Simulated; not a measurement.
**C2H3N (isocyanomethane): PBE-QIDH/def2-SVPD**

Aim: the electronic atomisation energy of C2H3N (isocyanomethane) at PBE-QIDH/def2-SVPD, from 4 runs. 

The calculation is run with an electronic-structure code.

50 further runs of the same task are left out: 50 set aside as unsound or not needed.

## (1) The structure to begin with

The species is C2H3N (6 atoms), meant as a singlet with charge 0. SMILES: `[C-]#[N+]C`. Geometry: relaxed at PBE0-D4/def2-TZVP.

Bond lengths: C1–N2 1.164 Å, N2–C3 1.409 Å, C3–H4 1.091 Å, C3–H5 1.091 Å, C3–H6 1.091 Å. Angles: C1–N2–C3 180.0°, N2–C3–H4 109.9°, N2–C3–H5 109.9°, N2–C3–H6 109.9°, H4–C3–H5 109.1°, H4–C3–H6 109.1°, H5–C3–H6 109.1°.

## (2) The energy at PBE-QIDH/def2-SVPD

File run.yaml:

```yaml
crystal:
  periodic: [false, false, false]
  atoms:
    - {symbol: C, position_ang: [0.799440, -1.723200, 0.884040]}
    - {symbol: "N", position_ang: [0.355210, -0.765800, 0.392860]}
    - {symbol: C, position_ang: [-0.182520, 0.393390, -0.201820]}
    - {symbol: H, position_ang: [-1.130780, 0.156250, -0.686030]}
    - {symbol: H, position_ang: [0.510850, 0.783150, -0.948300]}
    - {symbol: H, position_ang: [-0.352210, 1.156210, 0.559240]}
basis:
  gaussian:
    orbitals: def2-SVPD
correlation:
  frozen_orbitals: {C: 1, H: 0, "N": 1}
output:
  orbitals: {seedname: orbitals}
accuracy: high
hamiltonian:
  xc: {name: PBE-QIDH}
```

Command:

```bash
dft run run.yaml --threads 1 --pin off --max-ram 3480MiB --events-out events.jsonl --progress --plain --runs-dir runs
```

What it wrote:

```text
Warning: RAYON_NUM_THREADS=1 ignored (pool sized by the plan → 1); use --threads N
Functional definition: PBE-QIDH
  name "PBE-QIDH"
  parameter a = 3^(-1/3)
  parameter c = 1/3
  exchange = (1 - a)*pbe_x + a*exact_x
  correlation = (1 - c)*pbe_c + c*(mp2_os + mp2_ss)
1713 factors; integrals over basis functions are off by at most 3.3e-9 eV
mean field evaluation 1: about -3597.5540 eV, gradient 2.1e1 eV
mean field evaluation 2: about -3597.5543 eV, gradient 2.1e1 eV
mean field evaluation 4: about -3598.6233 eV, gradient 5.1e0 eV
mean field evaluation 8: about -3598.6767 eV, gradient 1.8e-2 eV
mean field evaluation 16: about -3598.6767 eV, gradient 4.8e-7 eV
mean field -3598.67673016 eV, -132.2489305626 hartree, gradient 5.5e-8 eV, S^2 0.000000; 0 other end points of the search recorded, 0 dependent functions left out
3 core orbitals not correlated: weight in the atoms' cores, before any rotation towards them, 1.000 or more for the frozen orbitals, at most 0.000 for the correlated occupied ones
reference -3598.67673121 eV, -132.2489306011 hartree; 8, 8 occupied and 73, 73 virtual orbitals, 1713 factors
second order -13.33739502 eV of doubles, -0.00000000 eV of singles
Total energy: -3603.12252955 eV, -132.4123106767 hartree
```

Run time: 5.7 s. Hardware: 1 thread of Arm Neoverse V1, shared host; peak memory 0.2 GiB.

## (3) The C atom, same level

File job.yaml:

```yaml
crystal:
  periodic: [false, false, false]
  atoms:
    - symbol: C
      position_ang: [0.000000, 0.000000, 0.000000]
basis:
  gaussian: {orbitals: def2-SVPD}
magnetization: {spin_polarized: true, initial_magnetization: 2}
hamiltonian: {xc: {name: PBE-QIDH}}
correlation: {frozen_orbitals: {C: 1}}
accuracy: high
```

Command:

```bash
dft run job.yaml --threads 1 --pin off --max-ram 3480MiB --events-out events.jsonl --progress --plain --runs-dir runs
```

What it wrote (excerpt; [...] marks lines left out):

```text
Warning: RAYON_NUM_THREADS=1 ignored (pool sized by the plan → 1); use --threads N
[... 2 set-up lines as earlier in the session ...]
[...]
163 factors; integrals over basis functions are off by at most 3.2e-9 eV
[...]
mean field -1026.69279802 eV, -37.7302644098 hartree, gradient 1.8e-8 eV, S^2 2.006346; 0 other end points of the search recorded, 0 dependent functions left out
1 core orbitals not correlated: weight in the atoms' cores, before any rotation towards them, 1.000 or more for the frozen orbitals, at most 0.000 for the correlated occupied ones
reference -1026.69279861 eV, -37.7302644317 hartree; 3, 1 occupied and 16, 18 virtual orbitals, 163 factors
second order -1.67499347 eV of doubles, -0.00000000 eV of singles
Total energy: -1027.25112977 eV, -37.7507827232 hartree
```

Run time: 0.38 s. Hardware: 1 thread of Arm Neoverse V1, shared host.

## (4) The H atom at the same level

File input.yaml:

```yaml
crystal:
  periodic: [false, false, false]
  atoms:
    - {symbol: H, position_ang: [0.000000, 0.000000, 0.000000]}
basis:
  gaussian:
    orbitals: def2-SVPD
magnetization:
  spin_polarized: true
  initial_magnetization: 1
hamiltonian:
  xc: {name: PBE-QIDH}
correlation:
  frozen_orbitals: {H: 0}
accuracy: high
```

Run the same way, it converges to -0.50124 Eh (log not shown).

## (5) The N atom

File run.yaml:

```yaml
crystal:
  periodic: [false, false, false]
  atoms:
    - {symbol: "N", position_ang: [0.000000, 0.000000, 0.000000]}
basis:
  gaussian:
    orbitals: def2-SVPD
hamiltonian:
  xc: {name: PBE-QIDH}
magnetization:
  spin_polarized: true
  initial_magnetization: 3
correlation:
  frozen_orbitals: {"N": 1}
accuracy: high
```

Command:

```bash
dft run run.yaml --threads 1 --pin off --max-ram 3480MiB --events-out events.jsonl --progress --plain --runs-dir runs
```

What it wrote (excerpt; [...] marks lines left out):

```text
Warning: RAYON_NUM_THREADS=1 ignored (pool sized by the plan → 1); use --threads N
[... 6 set-up lines as earlier in the session ...]
163 factors; integrals over basis functions are off by at most 3.0e-9 eV
mean field evaluation 1: about -1481.3803 eV, gradient 2.9e0 eV
mean field evaluation 2: about -1481.3920 eV, gradient 2.9e0 eV
mean field evaluation 4: about -1481.4354 eV, gradient 4.9e-2 eV
mean field evaluation 8: about -1481.4353 eV, gradient 1.1e-4 eV
mean field -1481.43529506 eV, -54.4417429407 hartree, gradient 5.2e-8 eV, S^2 3.755567; 0 other end points of the search recorded, 0 dependent functions left out
1 core orbitals not correlated: weight in the atoms' cores, before any rotation towards them, 1.000 or more for the frozen orbitals, at most 0.000 for the correlated occupied ones
reference -1481.43529554 eV, -54.4417429581 hartree; 4, 1 occupied and 15, 18 virtual orbitals, 163 factors
second order -2.25720858 eV of doubles, -0.00000000 eV of singles
Total energy: -1482.18769840 eV, -54.4693932532 hartree
```

It took 0.38 s on 1 thread of Arm Neoverse V1, shared host.

## (6) Outcome

Level: PBE-QIDH/def2-SVPD, 3 core orbitals frozen.

```
                                     quantity          value
                       molecule: total energy  -132.41231 Eh
  molecule: HOMO energy (SCF part's orbitals)      -11.25 eV
  molecule: LUMO energy (SCF part's orbitals)        1.65 eV
molecule: HOMO–LUMO gap (SCF part's orbitals)       12.90 eV
                         C atom: total energy   -37.75078 Eh
                                 C atom: ⟨S²⟩          2.006
                         H atom: total energy    -0.50124 Eh
                                 H atom: ⟨S²⟩          0.750
                         N atom: total energy   -54.46939 Eh
                                 N atom: ⟨S²⟩          3.756
                electronic atomisation energy      25.514 eV
```

**Reading.** Taking the molecule apart into free atoms costs 25.51 eV (2462 kJ/mol), before zero-point energy and without spin-orbit coupling.
